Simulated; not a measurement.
# Filling a hard-walled sphere of radius 6.86 bohr*, with a point charge of +2 at the centre, 27 to 31 electrons, part 2 of 2

a radial solver, non-relativistic spin-polarised Kohn-Sham, PBEsol, spherically averaged shells. Earlier steps stand in the parts before.

**5. 30 electrons**

Candidate: add 1f down. Settings of this run:

```ini
kind = hard wall
xc = PBESOL
radius = 6.86  # bohr
z = 2  # e
electrons = 30
background = 0  # e
configuration = 1s2 1p6 1d10 2s2 1f(up 7, down 3)
```

The program writes no log. Results of the run, from its result record (rounded, main fields):

```text
{
  "status": "converged",
  "energy_total [hartree]": 73.2291303,
  "energy_kinetic [hartree]": 16.73504,
  "energy_external [hartree]": -17.62293,
  "energy_hartree [hartree]": 82.85341,
  "energy_xc [hartree]": -8.736389,
  "energy_background [hartree]": 0.0,
  "orbitals [level, occupation, hartree, mean radius in bohr]": [
    ["1s up", 1, 4.89556, 1.20701],
    ["1p up", 3, 5.02588, 5.16941],
    ["1d up", 5, 5.10637, 5.24433],
    ["2s up", 1, 4.99204, 4.89747],
    ["1f up", 7, 5.22171, 5.31623],
    ["1s down", 1, 4.89623, 1.13531],
    ["1p down", 3, 5.04648, 5.15736],
    ["1d down", 5, 5.12746, 5.23617],
    ["2s down", 1, 5.01164, 4.95606],
    ["1f down", 3, 5.24324, 5.31046]
  ],
  "r2_mean [bohr^2]": 26.27067,
  "mag [bohr magneton]": 4,
  "err": 2.6e-10
}
```

Candidate: add 1g up. Changed: configuration = 1s2 1p6 1d10 2s2 1f(up 7, down 2) 1g(up 1, down 0).

Result:

```text
{
  "status": "converged",
  "energy_total [hartree]": 73.3501572,
  "energy_kinetic [hartree]": 16.90344,
  "energy_external [hartree]": -17.61907,
  "energy_hartree [hartree]": 82.83051,
  "energy_xc [hartree]": -8.764725,
  "energy_background [hartree]": 0.0,
  "orbitals [level, occupation, hartree, mean radius in bohr]": [
    ["1s up", 1, 4.89345, 1.2226],
    ["1p up", 3, 5.02053, 5.17155],
    ["1d up", 5, 5.10092, 5.24577],
    ["2s up", 1, 4.98688, 4.8842],
    ["1f up", 7, 5.21618, 5.31722],
    ["1g up", 1, 5.3642, 5.3843],
    ["1s down", 1, 4.89441, 1.11857],
    ["1p down", 3, 5.05153, 5.15181],
    ["1d down", 5, 5.13273, 5.23223],
    ["2s down", 1, 5.01641, 4.96689],
    ["1f down", 2, 5.24872, 5.30753]
  ],
  "r2_mean [bohr^2]": 26.28697,
  "mag [bohr magneton]": 6,
  "err": 3.2e-10
}
```

Candidate: add 1g down. Changed: configuration = 1s2 1p6 1d10 2s2 1f(up 7, down 2) 1g(up 0, down 1).

Result:

```text
{
  "status": "converged",
  "energy_total [hartree]": 73.3775902,
  "energy_kinetic [hartree]": 16.90327,
  "energy_external [hartree]": -17.61889,
  "energy_hartree [hartree]": 82.83015,
  "energy_xc [hartree]": -8.736942,
  "energy_background [hartree]": 0.0,
  "orbitals [level, occupation, hartree, mean radius in bohr]": [
    ["1s up", 1, 4.89354, 1.20166],
    ["1p up", 3, 5.02514, 5.16773],
    ["1d up", 5, 5.10569, 5.24302],
    ["2s up", 1, 4.99123, 4.90101],
    ["1f up", 7, 5.2211, 5.3152],
    ["1s down", 1, 4.89421, 1.13115],
    ["1p down", 3, 5.04576, 5.15743],
    ["1d down", 5, 5.12674, 5.23631],
    ["2s down", 1, 5.01087, 4.96021],
    ["1f down", 2, 5.24252, 5.31061],
    ["1g down", 1, 5.39097, 5.37959]
  ],
  "r2_mean [bohr^2]": 26.28725,
  "mag [bohr magneton]": 4,
  "err": 2.6e-10
}
```

Candidate: move 1f up to 1f down. Changed: configuration = 1s2 1p6 1d10 2s2 1f(up 6, down 4).

Result:

```text
{
  "status": "converged",
  "energy_total [hartree]": 73.2452547,
  "energy_kinetic [hartree]": 16.73476,
  "energy_external [hartree]": -17.62293,
  "energy_hartree [hartree]": 82.85348,
  "energy_xc [hartree]": -8.720054,
  "energy_background [hartree]": 0.0,
  "orbitals [level, occupation, hartree, mean radius in bohr]": [
    ["1s up", 1, 4.89575, 1.18652],
    ["1p up", 3, 5.03072, 5.16677],
    ["1d up", 5, 5.11131, 5.24256],
    ["2s up", 1, 4.99661, 4.91506],
    ["1f up", 6, 5.22674, 5.315],
    ["1s down", 1, 4.89608, 1.15087],
    ["1p down", 3, 5.04098, 5.1608],
    ["1d down", 5, 5.12182, 5.23852],
    ["2s down", 1, 5.00638, 4.94421],
    ["1f down", 4, 5.23748, 5.31215]
  ],
  "r2_mean [bohr^2]": 26.27058,
  "mag [bohr magneton]": 2,
  "err": 1.7e-09
}
```

| candidate | configuration | above the lowest (hartree*) |
| --- | --- | --- |
| add 1f down | 1s2 1p6 1d10 2s2 1f(up 7, down 3) | lowest |
| add 1g up | 1s2 1p6 1d10 2s2 1f(up 7, down 2) 1g(up 1, down 0) | 0.121 |
| add 1g down | 1s2 1p6 1d10 2s2 1f(up 7, down 2) 1g(up 0, down 1) | 0.148 |
| move 1f up to 1f down | 1s2 1p6 1d10 2s2 1f(up 6, down 4) | 0.0161 |

The series goes on from 1s2 1p6 1d10 2s2 1f(up 7, down 3).

**6. Electron number 31**

Candidate: add 1f down. Settings of this run:

```ini
kind = hard wall
xc = PBESOL
radius = 6.86  # bohr
z = 2  # e
electrons = 31
background = 0  # e
configuration = 1s2 1p6 1d10 2s2 1f(up 7, down 4)
```

The program writes no log. Results of the run, from its result record (rounded, main fields):

```text
{
  "status": "converged",
  "energy_total [hartree]": 78.5548463,
  "energy_kinetic [hartree]": 17.50058,
  "energy_external [hartree]": -17.97546,
  "energy_hartree [hartree]": 88.12294,
  "energy_xc [hartree]": -9.093213,
  "energy_background [hartree]": 0.0,
  "orbitals [level, occupation, hartree, mean radius in bohr]": [
    ["1s up", 1, 5.07185, 1.22137],
    ["1p up", 3, 5.19767, 5.18277],
    ["1d up", 5, 5.27766, 5.25559],
    ["2s up", 1, 5.16408, 4.89652],
    ["1f up", 7, 5.39244, 5.32588],
    ["1s down", 1, 5.07242, 1.15952],
    ["1p down", 3, 5.21279, 5.17438],
    ["1d down", 5, 5.29312, 5.24989],
    ["2s down", 1, 5.1784, 4.94919],
    ["1f down", 4, 5.40821, 5.32184]
  ],
  "r2_mean [bohr^2]": 26.46448,
  "mag [bohr magneton]": 3,
  "err": 2.6e-10
}
```

Candidate: add 1g up. Changed: configuration = 1s2 1p6 1d10 2s2 1f(up 7, down 3) 1g(up 1, down 0).

Result:

```text
{
  "status": "converged",
  "energy_total [hartree]": 78.6812011,
  "energy_kinetic [hartree]": 17.66835,
  "energy_external [hartree]": -17.97165,
  "energy_hartree [hartree]": 88.10007,
  "energy_xc [hartree]": -9.115576,
  "energy_background [hartree]": 0.0,
  "orbitals [level, occupation, hartree, mean radius in bohr]": [
    ["1s up", 1, 5.06975, 1.23874],
    ["1p up", 3, 5.19233, 5.18489],
    ["1d up", 5, 5.27223, 5.25703],
    ["2s up", 1, 5.15895, 4.88144],
    ["1f up", 7, 5.38693, 5.32688],
    ["1g up", 1, 5.53436, 5.39268],
    ["1s down", 1, 5.07065, 1.1394],
    ["1p down", 3, 5.21758, 5.1694],
    ["1d down", 5, 5.29811, 5.24633],
    ["2s down", 1, 5.18289, 4.96396],
    ["1f down", 3, 5.41339, 5.31919]
  ],
  "r2_mean [bohr^2]": 26.47997,
  "mag [bohr magneton]": 5,
  "err": 3.1e-10
}
```

Candidate: add 1g down. Changed: configuration = 1s2 1p6 1d10 2s2 1f(up 7, down 3) 1g(up 0, down 1).

Result:

```text
{
  "status": "converged",
  "energy_total [hartree]": 78.7026013,
  "energy_kinetic [hartree]": 17.66815,
  "energy_external [hartree]": -17.97154,
  "energy_hartree [hartree]": 88.0999,
  "energy_xc [hartree]": -9.093904,
  "energy_background [hartree]": 0.0,
  "orbitals [level, occupation, hartree, mean radius in bohr]": [
    ["1s up", 1, 5.06989, 1.21558],
    ["1p up", 3, 5.19695, 5.18117],
    ["1d up", 5, 5.277, 5.25435],
    ["2s up", 1, 5.16329, 4.90059],
    ["1f up", 7, 5.39185, 5.32489],
    ["1s down", 1, 5.07047, 1.15461],
    ["1p down", 3, 5.2121, 5.17438],
    ["1d down", 5, 5.29244, 5.24997],
    ["2s down", 1, 5.17765, 4.95403],
    ["1f down", 3, 5.40752, 5.32193],
    ["1g down", 1, 5.55527, 5.38914]
  ],
  "r2_mean [bohr^2]": 26.4801,
  "mag [bohr magneton]": 3,
  "err": 2.5e-10
}
```

Candidate: move 1f up to 1f down. Changed: configuration = 1s2 1p6 1d10 2s2 1f(up 6, down 5).

Result:

```text
{
  "status": "converged",
  "energy_total [hartree]": 78.5653494,
  "energy_kinetic [hartree]": 17.50037,
  "energy_external [hartree]": -17.97546,
  "energy_hartree [hartree]": 88.12302,
  "energy_xc [hartree]": -9.082572,
  "energy_background [hartree]": 0.0,
  "orbitals [level, occupation, hartree, mean radius in bohr]": [
    ["1s up", 1, 5.07206, 1.19873],
    ["1p up", 3, 5.20251, 5.1802],
    ["1d up", 5, 5.2826, 5.25386],
    ["2s up", 1, 5.16864, 4.91633],
    ["1f up", 6, 5.39747, 5.32466],
    ["1s down", 1, 5.07225, 1.1782],
    ["1p down", 3, 5.20754, 5.17742],
    ["1d down", 5, 5.28775, 5.25197],
    ["2s down", 1, 5.1734, 4.93382],
    ["1f down", 5, 5.40272, 5.32332]
  ],
  "r2_mean [bohr^2]": 26.4644,
  "mag [bohr magneton]": 1,
  "err": 2e-09
}
```

| candidate | configuration | above the lowest (hartree*) |
| --- | --- | --- |
| add 1f down | 1s2 1p6 1d10 2s2 1f(up 7, down 4) | lowest |
| add 1g up | 1s2 1p6 1d10 2s2 1f(up 7, down 3) 1g(up 1, down 0) | 0.126 |
| add 1g down | 1s2 1p6 1d10 2s2 1f(up 7, down 3) 1g(up 0, down 1) | 0.148 |
| move 1f up to 1f down | 1s2 1p6 1d10 2s2 1f(up 6, down 5) | 0.0105 |

The series goes on from 1s2 1p6 1d10 2s2 1f(up 7, down 4).

**7. The series side by side**

| N | configuration | unpaired | chemical potential (hartree*) | addition energy (hartree*) | rms radius (bohr*) |
| --- | --- | --- | --- | --- | --- |
| 27 | 1s2 1p6 1d10 2s2 1f(up 7, down 0) | 7 | 4.625 | 0.207 | 5.06 |
| 28 | 1s2 1p6 1d10 2s2 1f(up 7, down 1) | 6 | 4.831 | 0.165 | 5.08 |
| 29 | 1s2 1p6 1d10 2s2 1f(up 7, down 2) | 5 | 4.996 | 0.165 | 5.11 |
| 30 | 1s2 1p6 1d10 2s2 1f(up 7, down 3) | 4 | 5.161 | 0.165 | 5.13 |
| 31 | 1s2 1p6 1d10 2s2 1f(up 7, down 4) | 3 | 5.326 | - | 5.14 |

Chemical potential E(N) - E(N-1); addition energy E(N+1) + E(N-1) - 2E(N).

Density of N = 31:

r (bohr*), 4πr² × density and a bar:
```
     0.21       0.85 ##
     0.72       1.61 ###
     1.23       0.90 ##
     1.74       0.40 #
     2.25       0.23 
     2.76       0.34 #
     3.27       0.91 ##
     3.79       2.40 #####
     4.30       5.54 ###########
     4.81      10.60 ####################
     5.32      15.53 ##############################
     5.83      15.03 #############################
     6.34       6.30 ############
     6.85       0.01
```

**8. Results**

What follows sums up all 2 parts.

```
               quantity                                       value
     closed shells at N                          none in this range
largest addition energy  0.207 hartree* at N = 27 (of N = 27 to 30)
most unpaired electrons                                 7 at N = 27
configuration at N = 31           1s2 1p6 1d10 2s2 1f(up 7, down 4)
```

**Reading.** No closed-shell configuration falls in this range; the second difference peaks at N = 27, where a shell is half full. Among the lowest states kept at each count, up to 7 electrons are unpaired (N = 27), since exchange favours parallel spins. Spherical averaging forbids deformation, and the greedy search can miss a lower configuration.
